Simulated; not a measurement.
# Lead, beta-Sn type under PBE: structure, energy and stiffness

What does PBE give for lead in the beta-Sn type structure? We relax it, solve it on a dense k-mesh, switch on spin-orbit coupling, then scale the cell to 7 volumes from 88 to 112 % of the relaxed one and try a fit of the equation of state. The k-meshes are 11×11×7 for the relaxation; 19×19×15 for the dense run; 12×12×9 for spin-orbit coupling; 13×13×10 for the volumes.

Program: an electronic-structure code. Level of theory: DFT PBE, plane waves (420 eV) with PAW, scalar-relativistic. These are calculated values, not measurements.

## Step 1: The starting structure

Symmetry: I4_1/amd, No. 141, tetragonal system. The conventional cell has a = 6.156 Å, b = 6.156 Å, c = 3.361 Å, α = 90.00°, β = 90.00°, γ = 90.00°. Pb (site symmetry -4m2) is surrounded by 6 Pb at 3.19 to 3.36 Å.

Structure file:

```
CELL_PARAMETERS angstrom
-3.07811 3.07811 1.68065
3.07811 -3.07811 1.68065
3.07811 3.07811 -1.68065
ATOMIC_POSITIONS crystal
Pb 0.00000 0.00000 0.00000
Pb 0.75000 0.25000 0.50000
```

## Step 2: Relaxing cell and atoms

input.yaml reads:

```yaml
crystal:
  lattice:
    - [-3.078113441, 3.078113441, 1.6806499388]
    - [3.078113441, -3.078113441, 1.6806499388]
    - [3.078113441, 3.078113441, -1.6806499388]
  atoms:
    - { symbol: Pb, position: [0.0, 0.0, 0.0] }
    - { symbol: Pb, position: [0.75, 0.25, 0.5] }
hamiltonian:
  xc: pbe
  pseudopotentials:
    kind: paw
    paw:
      Pb: "pseudopotentials/Pb.paw"
basis:
  ecutwfc: 420
  fft_grid_basis: typed
kpoints:
  mp_grid: { grid: [11, 11, 7], shift: [0, 0, 0] }
magnetization:
  spin_polarized: false
scf:
  occupations: { method: fermi_dirac, width: 0.1 }
relax:
  max_steps: 60
  f_tol: 0.01
  cell: {}
output:
  write_density: true
  write_potential: true
  elf: true
  volumetric_format: npy
```

Launch:

```
dft run input.yaml --threads 1 --pin off --max-ram 3584MiB --backend cpu --events-out ev --progress --plain --runs-dir out
```

What it wrote:

```text
Warning: crystal.symmetry: narrowed to the stabiliser of the k-point mesh — unitary ops 16 → 4; excluded 12 operations that carry a point of the 11×11×7 mesh (shift [0, 0, 0]) off the mesh (the run samples exactly the mesh kpoints.mp_grid names, as under crystal.symmetry.detect: false, and its converged state has the mesh's symmetry, not the crystal's; ε∞, the Born charges and the force constants of a linear response (`dielectric:` by the response, `phonons.method: dfpt`) are averaged over those of the crystal's operations that the state keeps within a tolerance, where `mesh_tensors`, `unaveraged_element` or `gamma_mean_max_change_ev_ang2` stands beside them; a row that `dielectric.field_direction` solves alone is averaged likewise, with nothing beside; a Γ-centred mesh of equal divisions is mapped onto itself by every operation and keeps the whole group, as does a half-shifted one under kpoints.further_shifts: images)
Engine: dft, x86_64-unknown-linux-gnu
Pseudopotentials: kind: paw
Pseudopotential: Pb, paw, valence charge 14, recommended cutoff 420 eV (normal), <dir>
Functional definition: PBE
  parameter kappa = 0.804
  parameter beta = 0.06672455060314922
  exchange = pbe_x(kappa = kappa, mu = beta*pi^2/3)
  correlation = pbe_c(beta = beta)
Crystal: 2 atoms, lattice volume = 63.695 Å³
Basis set: ecut = 420 eV, 1269 PW (Γ), exchange–correlation on 64×64×64 points (8 copies of the dense FFT grid, shifted against one another)
Bands: 18, of which v1, the nominal top of the filled ones, is band 14 counted from 1 (13 counted from 0)
Symmetry: 4 space group operations
k-points: 234 of 847
Non-local potential: Pb, projectors of the file, l = 0: 2, l = 1: 2, l = 2: 2, l = 3: 2
PAW form: soft (Blöchl's): semilocal exchange-correlation on the pseudo side does not see the compensation charge
PAW one-centre angular grid: Pb, 590 points (default); XC on 64 Gauss nodes
Initial density: superposition of atomic densities (neutral atoms: chi_scale 0, normalization atom), corrected by the library's trained network
Initial wavefunctions: pseudopotential atomic-orbital guess
Functional: x = pbe(κ = 0.804, μ = 0.2195149727645171), c = pbe(β = 0.06672455060314922)
SCF iter   1: F=—  HF=-23812.562562 eV  |F-HF|=—  |Δ(HF+E_count)|=         —  Δρ=8.01e-4  dr2=2.80e-4  ethr=1.77e-3  ⟨swp⟩=6.0  Hψ=20676  notcnv=0
preconditioner: auto → Kerker (q_TF=auto, 2.379 Å⁻¹)  [metal: Δε(μ)=0.006 eV  Ē_g=16.914 eV  σ=0.100 eV  W_gap=0.01  n_scr=16 (ndim 8)  ℏωp=24.6 eV  f_vac=0.000  D(μ)=1.18/eV (n_scr^D=4)]
SCF iter   2: F=—  HF=-23812.560593 eV  |F-HF|=—  |Δ(HF+E_count)|=   1.97e-3  Δρ=4.90e-4  dr2=1.14e-4  ethr=1.00e-6  ⟨swp⟩=2.1  Hψ=9351  notcnv=0
SCF iter   3: F=—  HF=-23812.560655 eV  |F-HF|=—  |Δ(HF+E_count)|=   6.24e-5  Δρ=2.23e-4  dr2=2.92e-5  ethr=4.08e-7  ⟨swp⟩=3.0  Hψ=7641  notcnv=0
SCF iter   4: F=—  HF=-23812.560681 eV  |F-HF|=—  |Δ(HF+E_count)|=   2.58e-5  Δρ=1.03e-4  dr2=7.55e-6  ethr=1.04e-7  ⟨swp⟩=2.0  Hψ=5159  notcnv=0
SCF iter   5: F=—  HF=-23812.560678 eV  |F-HF|=—  |Δ(HF+E_count)|=   3.32e-6  Δρ=2.06e-5  dr2=4.16e-7  ethr=2.70e-8  ⟨swp⟩=2.0  Hψ=7142  notcnv=0
SCF iter   6: F=-23812.560678 eV  HF=-23812.560678 eV  |F-HF|=2.76e-8  |Δ(HF+E_count)|=   5.63e-8  Δρ=8.20e-6  dr2=3.12e-8  ethr=3.57e-10  ⟨swp⟩=8.9  Hψ=27906  notcnv=0
SCF 1 converged in 6 iterations: F = -23812.560678 eV  dr2 = 3.12e-8
relax step   1: F+E_penalty+E_count = -23812.56067751 eV  Δ(F+E_penalty+E_count) = +0.000e0 eV  max|allowed force component| = 4.841e-3 eV/Å  Δτ_max = 0.0000 Å  P = +1.858 GPa  Ω = 63.695 Å³  (6 SCF iters, dr2 threshold 1.00e-7 eV, accepted)
Crystal: 2 atoms, lattice volume = 67.043 Å³
Basis set: ecut = 420 eV, 1281 PW (Γ), exchange–correlation on 64×64×64 points (8 copies of the dense FFT grid, shifted against one another)
Initial density: handed on by an earlier stage of this run
Initial wavefunctions: those handed on with the density
iter 1 solved again at ethr=1.48e-6 eV; its pass at ethr=3.10e-3 eV (dr2=4.13e-4 eV) is discarded
SCF iter   1: F=—  HF=-23812.578142 eV  |F-HF|=—  |Δ(HF+E_count)|=         —  Δρ=9.36e-4  dr2=5.48e-4  ethr=1.48e-6  ⟨swp⟩=2.8  Hψ=29395  notcnv=0
preconditioner: auto → Kerker (q_TF=auto, 2.359 Å⁻¹)  [metal: Δε(μ)=0.004 eV  Ē_g=16.729 eV  σ=0.100 eV  W_gap=0.01  n_scr=16 (ndim 8)  ℏωp=24.0 eV  f_vac=0.000  D(μ)=1.28/eV (n_scr^D=4)]
SCF iter   2: F=—  HF=-23812.578152 eV  |F-HF|=—  |Δ(HF+E_count)|=   1.04e-5  Δρ=6.23e-4  dr2=2.30e-4  ethr=1.48e-6  ⟨swp⟩=2.0  Hψ=7505  notcnv=0
SCF iter   3: F=—  HF=-23812.578212 eV  |F-HF|=—  |Δ(HF+E_count)|=   5.98e-5  Δρ=1.29e-4  dr2=1.39e-5  ethr=8.21e-7  ⟨swp⟩=2.9  Hψ=7511  notcnv=0
SCF iter   4: F=—  HF=-23812.578221 eV  |F-HF|=—  |Δ(HF+E_count)|=   8.93e-6  Δρ=4.07e-5  dr2=1.43e-6  ethr=4.98e-8  ⟨swp⟩=2.0  Hψ=4736  notcnv=0
SCF iter   5: F=-23812.578221 eV  HF=-23812.578221 eV  |F-HF|=4.34e-9  |Δ(HF+E_count)|=   3.84e-7  Δρ=7.67e-6  dr2=6.66e-8  ethr=7.14e-10  ⟨swp⟩=9.0  Hψ=26905  notcnv=0
SCF 2 converged in 5 iterations: F = -23812.578221 eV  dr2 = 6.66e-8
relax step   2: F+E_penalty+E_count = -23812.57822127 eV  Δ(F+E_penalty+E_count) = -1.754e-2 eV  max|allowed force component| = 5.135e-3 eV/Å  Δτ_max = 0.0003 Å  P = -0.230 GPa  Ω = 67.043 Å³  energy of the carried Pulay correction = -4.184e-4 eV  (5 SCF iters, dr2 threshold 2.00e-7 eV, accepted)
Crystal: 2 atoms, lattice volume = 66.700 Å³
iter 1 solved again at ethr=3.84e-7 eV; its pass at ethr=3.10e-3 eV (dr2=1.08e-4 eV) is discarded
SCF iter   1: F=—  HF=-23812.578924 eV  |F-HF|=—  |Δ(HF+E_count)|=         —  Δρ=1.10e-4  dr2=8.68e-6  ethr=3.84e-7  ⟨swp⟩=3.9  Hψ=28175  notcnv=0
preconditioner: auto → Kerker (q_TF=auto, 2.361 Å⁻¹)  [metal: Δε(μ)=0.009 eV  Ē_g=16.737 eV  σ=0.100 eV  W_gap=0.02  n_scr=16 (ndim 8)  ℏωp=24.1 eV  f_vac=0.000  D(μ)=1.26/eV (n_scr^D=4)]
SCF iter   2: F=—  HF=-23812.578929 eV  |F-HF|=—  |Δ(HF+E_count)|=   4.53e-6  Δρ=7.33e-5  dr2=3.92e-6  ethr=3.10e-8  ⟨swp⟩=1.0  Hψ=4226  notcnv=0
SCF iter   3: F=—  HF=-23812.578929 eV  |F-HF|=—  |Δ(HF+E_count)|=   1.99e-7  Δρ=1.37e-5  dr2=2.25e-7  ethr=1.40e-8  ⟨swp⟩=2.5  Hψ=7293  notcnv=0
SCF iter   4: F=-23812.578929 eV  HF=-23812.578929 eV  |F-HF|=4.65e-9  |Δ(HF+E_count)|=   2.79e-8  Δρ=4.75e-6  dr2=2.87e-8  ethr=7.14e-10  ⟨swp⟩=8.4  Hψ=24463  notcnv=0
SCF 3 converged in 4 iterations: F = -23812.578929 eV  dr2 = 2.87e-8
relax step   3: F+E_penalty+E_count = -23812.57892914 eV  Δ(F+E_penalty+E_count) = -7.079e-4 eV  max|allowed force component| = 5.825e-3 eV/Å  Δτ_max = 0.0016 Å  P = -0.048 GPa  Ω = 66.700 Å³  energy of the carried Pulay correction = -3.768e-4 eV  (4 SCF iters, dr2 threshold 2.00e-7 eV, accepted)
[... from here on, the SCF cycles and remarks between the steps are left out ...]
relax step   4: F+E_penalty+E_count = -23812.57999095 eV  Δ(F+E_penalty+E_count) = -1.062e-3 eV  max|allowed force component| = 1.034e-3 eV/Å  Δτ_max = 0.0122 Å  P = +0.009 GPa  Ω = 66.602 Å³  energy of the carried Pulay correction = -3.648e-4 eV  (5 SCF iters, dr2 threshold 5.85e-8 eV, accepted)
relax step   5: F+E_penalty+E_count = -23812.58135059 eV  Δ(F+E_penalty+E_count) = -1.360e-3 eV  max|allowed force component| = 5.912e-3 eV/Å  Δτ_max = 0.0175 Å  P = +0.035 GPa  Ω = 66.623 Å³  energy of the carried Pulay correction = -3.667e-4 eV  (5 SCF iters, dr2 threshold 6.35e-8 eV, accepted)
relax step   6: F+E_penalty+E_count = -23812.58458737 eV  Δ(F+E_penalty+E_count) = -3.237e-3 eV  max|allowed force component| = 9.808e-3 eV/Å  Δτ_max = 0.0405 Å  P = +0.216 GPa  Ω = 66.644 Å³  energy of the carried Pulay correction = -3.687e-4 eV  (7 SCF iters, dr2 threshold 1.55e-8 eV, accepted)
relax step   7: F+E_penalty+E_count = -23812.60849217 eV  Δ(F+E_penalty+E_count) = -2.390e-2 eV  max|allowed force component| = 2.629e-2 eV/Å  Δτ_max = 0.0465 Å  P = +0.349 GPa  Ω = 66.736 Å³  energy of the carried Pulay correction = -3.796e-4 eV  (6 SCF iters, dr2 threshold 2.00e-7 eV, accepted)
relax step   8: F+E_penalty+E_count = -23812.63560122 eV  Δ(F+E_penalty+E_count) = -2.711e-2 eV  max|allowed force component| = 1.730e-2 eV/Å  Δτ_max = 0.0285 Å  P = +0.294 GPa  Ω = 66.686 Å³  energy of the carried Pulay correction = -3.732e-4 eV  (6 SCF iters, dr2 threshold 2.00e-7 eV, accepted)
relax step   9: F+E_penalty+E_count = -23812.65124596 eV  Δ(F+E_penalty+E_count) = -1.564e-2 eV  max|allowed force component| = 5.120e-2 eV/Å  Δτ_max = 0.0161 Å  P = +0.279 GPa  Ω = 66.641 Å³  energy of the carried Pulay correction = -3.675e-4 eV  (5 SCF iters, dr2 threshold 2.00e-7 eV, accepted)
relax step  10: F+E_penalty+E_count = -23812.62722470 eV  Δ(F+E_penalty+E_count) = +2.402e-2 eV  max|allowed force component| = 3.610e-1 eV/Å  Δτ_max = 0.0821 Å  P = +1.195 GPa  Ω = 66.838 Å³  energy of the carried Pulay correction = -3.899e-4 eV  (6 SCF iters, dr2 threshold 2.00e-7 eV, rejected (line search))
relax step  11: F+E_penalty+E_count = -23812.66013905 eV  Δ(F+E_penalty+E_count) = -8.893e-3 eV  max|allowed force component| = 3.710e-2 eV/Å  Δτ_max = 0.0001 Å  P = +0.331 GPa  Ω = 66.627 Å³  energy of the carried Pulay correction = -3.655e-4 eV  (9 SCF iters, accepted)
relax step  12: F+E_penalty+E_count = -23812.67167410 eV  Δ(F+E_penalty+E_count) = -1.154e-2 eV  max|allowed force component| = 2.979e-2 eV/Å  Δτ_max = 0.0015 Å  P = +0.290 GPa  Ω = 66.609 Å³  energy of the carried Pulay correction = -3.630e-4 eV  (5 SCF iters, dr2 threshold 2.00e-7 eV, accepted)
relax step  13: F+E_penalty+E_count = -23812.68660539 eV  Δ(F+E_penalty+E_count) = -1.493e-2 eV  max|allowed force component| = 2.147e-2 eV/Å  Δτ_max = 0.0008 Å  P = -0.425 GPa  Ω = 67.515 Å³  energy of the carried Pulay correction = -4.716e-4 eV  (5 SCF iters, dr2 threshold 2.00e-7 eV, accepted)
relax step  14: F+E_penalty+E_count = -23812.69074303 eV  Δ(F+E_penalty+E_count) = -4.138e-3 eV  max|allowed force component| = 2.454e-2 eV/Å  Δτ_max = 0.0081 Å  P = +0.614 GPa  Ω = 65.426 Å³  energy of the carried Pulay correction = -2.176e-4 eV  (4 SCF iters, dr2 threshold 2.00e-7 eV, accepted)
relax step  15: F+E_penalty+E_count = -23812.70253131 eV  Δ(F+E_penalty+E_count) = -1.179e-2 eV  max|allowed force component| = 6.773e-2 eV/Å  Δτ_max = 0.0030 Å  P = -0.170 GPa  Ω = 66.651 Å³  energy of the carried Pulay correction = -3.697e-4 eV  (5 SCF iters, dr2 threshold 2.00e-7 eV, accepted)
relax step  16: F+E_penalty+E_count = -23812.70510635 eV  Δ(F+E_penalty+E_count) = -2.575e-3 eV  max|allowed force component| = 1.195e-2 eV/Å  Δτ_max = 0.0147 Å  P = -0.090 GPa  Ω = 66.269 Å³  energy of the carried Pulay correction = -3.235e-4 eV  (5 SCF iters, dr2 threshold 2.00e-7 eV, accepted)
relax step  17: F+E_penalty+E_count = -23812.70526523 eV  Δ(F+E_penalty+E_count) = -1.589e-4 eV  max|allowed force component| = 3.527e-3 eV/Å  Δτ_max = 0.0103 Å  P = -0.030 GPa  Ω = 65.899 Å³  energy of the carried Pulay correction = -2.785e-4 eV  (5 SCF iters, dr2 threshold 5.62e-8 eV, accepted)
relax step  18: F+E_penalty+E_count = -23812.70557173 eV  Δ(F+E_penalty+E_count) = -3.065e-4 eV  max|allowed force component| = 2.052e-3 eV/Å  Δτ_max = 0.0031 Å  P = -0.016 GPa  Ω = 65.946 Å³  energy of the carried Pulay correction = -2.840e-4 eV  (4 SCF iters, dr2 threshold 9.11e-8 eV, accepted)
relax step  19: F+E_penalty+E_count = -23812.70559161 eV  Δ(F+E_penalty+E_count) = -1.988e-5 eV  max|allowed force component| = 7.892e-4 eV/Å  Δτ_max = 0.0005 Å  P = -0.008 GPa  Ω = 65.897 Å³  energy of the carried Pulay correction = -2.777e-4 eV  (4 SCF iters, dr2 threshold 7.89e-9 eV, accepted)
relax step  20: F+E_penalty+E_count = -23812.72128365 eV  Δ(F+E_penalty+E_count) = -1.569e-2 eV  max|allowed force component| = 1.000e-3 eV/Å  Δτ_max = 0.0000 Å  P = +0.451 GPa  Ω = 65.897 Å³  stress off target by 1.12e0 GPa  SCF on the basis re-selected at this cell (its energy is not comparable with the rows above)  (7 SCF iters)
relax step  21: F+E_penalty+E_count = -23812.72983836 eV  Δ(F+E_penalty+E_count) = -8.555e-3 eV  max|allowed force component| = 2.138e-2 eV/Å  Δτ_max = 0.0001 Å  P = +0.248 GPa  Ω = 66.029 Å³  energy of the carried Pulay correction = -1.442e-5 eV  (5 SCF iters, dr2 threshold 2.00e-7 eV, accepted)
relax step  22: F+E_penalty+E_count = -23812.73151369 eV  Δ(F+E_penalty+E_count) = -1.675e-3 eV  max|allowed force component| = 2.538e-2 eV/Å  Δτ_max = 0.0311 Å  P = -0.681 GPa  Ω = 66.820 Å³  energy of the carried Pulay correction = -1.159e-4 eV  (6 SCF iters, dr2 threshold 2.00e-7 eV, accepted)
relax step  23: F+E_penalty+E_count = -23812.73080473 eV  Δ(F+E_penalty+E_count) = +7.090e-4 eV  max|allowed force component| = 4.747e-2 eV/Å  Δτ_max = 0.0081 Å  P = +0.447 GPa  Ω = 64.778 Å³  energy of the carried Pulay correction = +1.564e-4 eV  (5 SCF iters, dr2 threshold 2.00e-7 eV, rejected (line search))
relax step  24: F+E_penalty+E_count = -23812.73574686 eV  Δ(F+E_penalty+E_count) = -4.233e-3 eV  max|allowed force component| = 4.568e-3 eV/Å  Δτ_max = 0.0067 Å  P = -0.164 GPa  Ω = 65.970 Å³  energy of the carried Pulay correction = -4.939e-6 eV  (8 SCF iters, accepted)
relax step  25: F+E_penalty+E_count = -23812.73604674 eV  Δ(F+E_penalty+E_count) = -2.999e-4 eV  max|allowed force component| = 8.619e-4 eV/Å  Δτ_max = 0.0006 Å  P = +0.008 GPa  Ω = 65.682 Å³  energy of the carried Pulay correction = +3.329e-5 eV  (3 SCF iters, dr2 threshold 2.00e-7 eV, accepted)
Basis set: ecut = 420 eV, 1267 PW (Γ), exchange–correlation on 80×80×60 points (8 copies of the dense FFT grid, shifted against one another)
iter 1 solved again at ethr=1.93e-7 eV; its pass at ethr=3.10e-3 eV (dr2=5.42e-5 eV) is discarded
SCF iter   1: F=—  HF=-23812.736064 eV  |F-HF|=—  |Δ(HF+E_count)|=         —  Δρ=7.17e-5  dr2=5.93e-7  ethr=1.93e-7  ⟨swp⟩=3.7  Hψ=32873  notcnv=0
preconditioner: auto → Kerker (q_TF=auto, 2.367 Å⁻¹)  [metal: Δε(μ)=0.014 eV  Ē_g=16.611 eV  σ=0.100 eV  W_gap=0.03  n_scr=14 (ndim 8)  ℏωp=24.2 eV  f_vac=0.000  D(μ)=1.06/eV (n_scr^D=2)]
SCF iter   2: F=—  HF=-23812.736066 eV  |F-HF|=—  |Δ(HF+E_count)|=   2.34e-6  Δρ=3.87e-5  dr2=2.25e-7  ethr=2.12e-9  ⟨swp⟩=1.6  Hψ=4586  notcnv=0
SCF iter   3: F=—  HF=-23812.736067 eV  |F-HF|=—  |Δ(HF+E_count)|=   1.17e-6  Δρ=3.22e-6  dr2=1.69e-8  ethr=8.04e-10  ⟨swp⟩=3.0  Hψ=7547  notcnv=0
SCF iter   4: F=—  HF=-23812.736067 eV  |F-HF|=—  |Δ(HF+E_count)|=   2.43e-9  Δρ=5.66e-7  dr2=5.17e-10  ethr=6.05e-11  ⟨swp⟩=2.0  Hψ=4765  notcnv=0
SCF iter   5: F=—  HF=-23812.736067 eV  |F-HF|=—  |Δ(HF+E_count)|=  6.55e-11  Δρ=2.19e-7  dr2=7.67e-11  ethr=1.85e-12  ⟨swp⟩=2.0  Hψ=4761  notcnv=0
SCF iter   6: F=-23812.736067 eV  HF=-23812.736067 eV  |F-HF|=7.28e-12  |Δ(HF+E_count)|=  2.18e-11  Δρ=4.98e-8  dr2=2.96e-12  ethr=1.00e-12  ⟨swp⟩=7.0  Hψ=22079  notcnv=0
SCF 26 converged in 6 iterations: F = -23812.736067 eV  dr2 = 2.96e-12
relax step  26: F+E_penalty+E_count = -23812.73606749 eV  Δ(F+E_penalty+E_count) = -2.074e-5 eV  max|allowed force component| = 8.481e-4 eV/Å  Δτ_max = 0.0000 Å  P = +0.004 GPa  Ω = 65.682 Å³  stress off target by 1.57e-2 GPa  SCF on the basis re-selected at this cell (its energy is not comparable with the rows above)  (6 SCF iters)
basis re-selected at this cell: Δ(F+E_penalty+E_count) = -2.074e-5 eV, ΔP = -0.004 GPa vs the last step (what re-selecting the basis moved, of the pressure what is left beyond the Pulay correction that the steps carried, after the strain that the cell walked since its last selection, with what the two solves' SCF thresholds leave and, on support functions, any second-order correction that the steps lacked; it is no measure of the basis error at this ecutwfc). The dense FFT grid was sized anew with the basis: this SCF ran on 40×40×30 points, the steps before it on 40×40×32, so part of this shift can come from that change (see relax.cell in the input reference). This SCF's stress stands 1.57e-2 GPa from its target on what of the cell is left free (relax.cell.stress_tol is 5.00e-2 GPa) and its largest allowed force component is 8.48e-4 eV/Å (relax.f_tol is 1.00e-2 eV/Å): within both
SCF converged after 6 iterations
Free energy (F): -23812.736067 eV
Harris-Foulkes:  -23812.736067 eV  (|F-HF|=7.28e-12)
Internal energy: -23812.700098 eV  (E = F + TS)
E sigma→0 (E₀):  -23812.718083 eV
Entropy (-TS):   -0.035970 eV (-17.985 meV/atom)
Fermi energy:    9.770242 eV
--- Per-component energies (eV) ---
  E_band       = -104.640880
  E_kinetic    = 576.879174
  E_local      = -2170.027906  (includes V_loc(G=0)·N_el)
  E_nonlocal   = 699.105530
  E_hartree    = 861.695836
  E_xc         = -440.846154
  E_vxc        = -264.058603  (∫ρ·V_xc dr)
  E_paw        = -20811.388869  (= ΣΔE_a)
  E_vpaw       = -669.930827  (= ΣTr[D̂ρ^β])
  E_aug_tail   = 0.000093  (compensation charges beyond the density's cutoff)
  E_ewald      = -2528.117803
  E_smearing   = -0.035970  (= −TS)
  E_closure    = 0.000000  (closes the sum)
  Σ components = -23812.736067   (vs F -23812.736067, Δ=0.00e0)
--- Forces (eV/Å), atoms counted from 1 ---
  atom   1  Pb     0.00084808    -0.00084808     0.00000000
  atom   2  Pb    -0.00084808     0.00084808     0.00000000
  max |Σ_I F_I| component: 0.00e0 eV/Å
--- Stress (GPa, compression-positive) ---
        0.002310      -0.013389       0.004897
       -0.013389       0.002310       0.004897
        0.004897       0.004897       0.006647
  P = ⅓ Tr σ = 0.0038 GPa (0.038 kbar)
--- Band table (eV; the first three rows and the last of 234) ---
  k-point 0: bands = ["-7.3676", "-7.3330", "-7.2725", "-7.2582", "-7.1981", "-7.1055", "-7.0680", "-7.0575", "-7.0573", "-6.9613", "-1.5346", "2.2725", "6.2236", "12.4125", "14.7165", "15.3111", "15.8586", "16.4863"]
  k-point 1: bands = ["-7.3434", "-7.3296", "-7.2714", "-7.2441", "-7.1715", "-7.1112", "-7.0850", "-7.0515", "-7.0504", "-6.9879", "-1.2760", "2.3712", "6.5437", "10.4884", "14.0932", "14.5991", "15.4294", "15.6844"]
  k-point 2: bands = ["-7.3300", "-7.3282", "-7.2604", "-7.1792", "-7.1265", "-7.1174", "-7.1001", "-7.0772", "-7.0363", "-7.0161", "-0.5118", "2.4751", "7.4732", "8.2564", "11.1916", "13.1618", "14.8764", "15.2855"]
  k-point 233: bands = ["-7.3559", "-7.3352", "-7.2564", "-7.2505", "-7.1188", "-7.0990", "-7.0709", "-7.0564", "-6.9890", "-6.9827", "1.2942", "1.6634", "6.1073", "6.4630", "13.3793", "13.9200", "14.7215", "15.3962"]
--- Relaxed structure (24 steps of the walk, 22 accepted, 2 SCFs on fresh bases) ---
  F+E_penalty+E_count = -23812.73606749 eV   max|allowed force component| = 8.481e-4 eV/Å   (the final SCF, on the basis selected at the relaxed cell)
  cell:  # Å, volume = 65.6821 Å³
    - [-4.06893537752539, 3.791620356379648, 1.6958960508888896]
    - [3.791620356379648, -4.06893537752539, 1.6958960508888896]
    - [2.6437528635876357, 2.6437528635876357, -2.2037990200160555]
  atoms:
    - { symbol: Pb, position: [-0.008818216971634513, 0.008818216971634513, 0.0] }
    - { symbol: Pb, position: [0.7588182169716343, 0.24118178302836532, 0.49999999999999994] }
```

Wall time 8.7 min (1 thread of Intel Xeon Platinum 8259CL at 2.50GHz (Skylake/Cascade Lake), shared host); peak memory 0.74 GiB.

Relaxation path:

| step | energy change (meV/atom) | largest force (eV/Å) | pressure (GPa) | volume (Å³/atom) | accepted |
| --- | --- | --- | --- | --- | --- |
| 1 | 0.00 | 0.0048 | 1.86 | 31.848 | yes |
| 2 | -8.77 | 0.0051 | -0.23 | 33.522 | yes |
| 3 | -9.13 | 0.0058 | -0.05 | 33.350 | yes |
| 4 | -9.66 | 0.0010 | 0.01 | 33.301 | yes |
| 5 | -10.34 | 0.0059 | 0.03 | 33.312 | yes |
| 6 | -11.95 | 0.0098 | 0.22 | 33.322 | yes |
| 7 | -23.91 | 0.0263 | 0.35 | 33.368 | yes |
| 8 | -37.46 | 0.0173 | 0.29 | 33.343 | yes |
| 9 | -45.28 | 0.0512 | 0.28 | 33.320 | yes |
| 10 | -33.27 | 0.3610 | 1.20 | 33.419 | no |
| 11 | -49.73 | 0.0371 | 0.33 | 33.314 | yes |
| 12 | -55.50 | 0.0298 | 0.29 | 33.305 | yes |
| 13 | -62.96 | 0.0215 | -0.43 | 33.758 | yes |
| 14 | -65.03 | 0.0245 | 0.61 | 32.713 | yes |
| 15 | -70.93 | 0.0677 | -0.17 | 33.326 | yes |
| 16 | -72.21 | 0.0120 | -0.09 | 33.134 | yes |
| 17 | -72.29 | 0.0035 | -0.03 | 32.949 | yes |
| 18 | -72.45 | 0.0021 | -0.02 | 32.973 | yes |
| 19 | -72.46 | 0.0008 | -0.01 | 32.949 | yes |
| 20 | -80.30 | 0.0010 | 0.45 | 32.949 | yes |
| 21 | -84.58 | 0.0214 | 0.25 | 33.014 | yes |
| 22 | -85.42 | 0.0254 | -0.68 | 33.410 | yes |
| 23 | -85.06 | 0.0475 | 0.45 | 32.389 | no |
| 24 | -87.53 | 0.0046 | -0.16 | 32.985 | yes |
| 25 | -87.68 | 0.0009 | 0.01 | 32.841 | yes |
| 26 | -87.69 | 0.0008 | 0.00 | 32.841 | yes |

Steps that repeat a cell are solved on a basis chosen anew, so their changes of energy are no gain of the relaxation.

The cell of the run, before and after:

|  | before | after | change |
| --- | --- | --- | --- |
| a (Å) | 4.666 | 5.815 | +24.6 % |
| b (Å) | 4.666 | 5.815 | +24.6 % |
| c (Å) | 4.666 | 4.340 | -7.0 % |
| α (°) | 97.45 | 100.20 | +2.8 % |
| β (°) | 97.45 | 100.20 | +2.8 % |
| γ (°) | 137.78 | 145.85 | +5.9 % |
| volume (Å³/atom) | 31.848 | 32.841 | +3.1 % |
| shortest distance (Å) | 3.191 | 3.374 | +5.7 % |
| space group (spins left aside) | I4_1/amd | C2/c | changed |

[end of part 1 of 2]
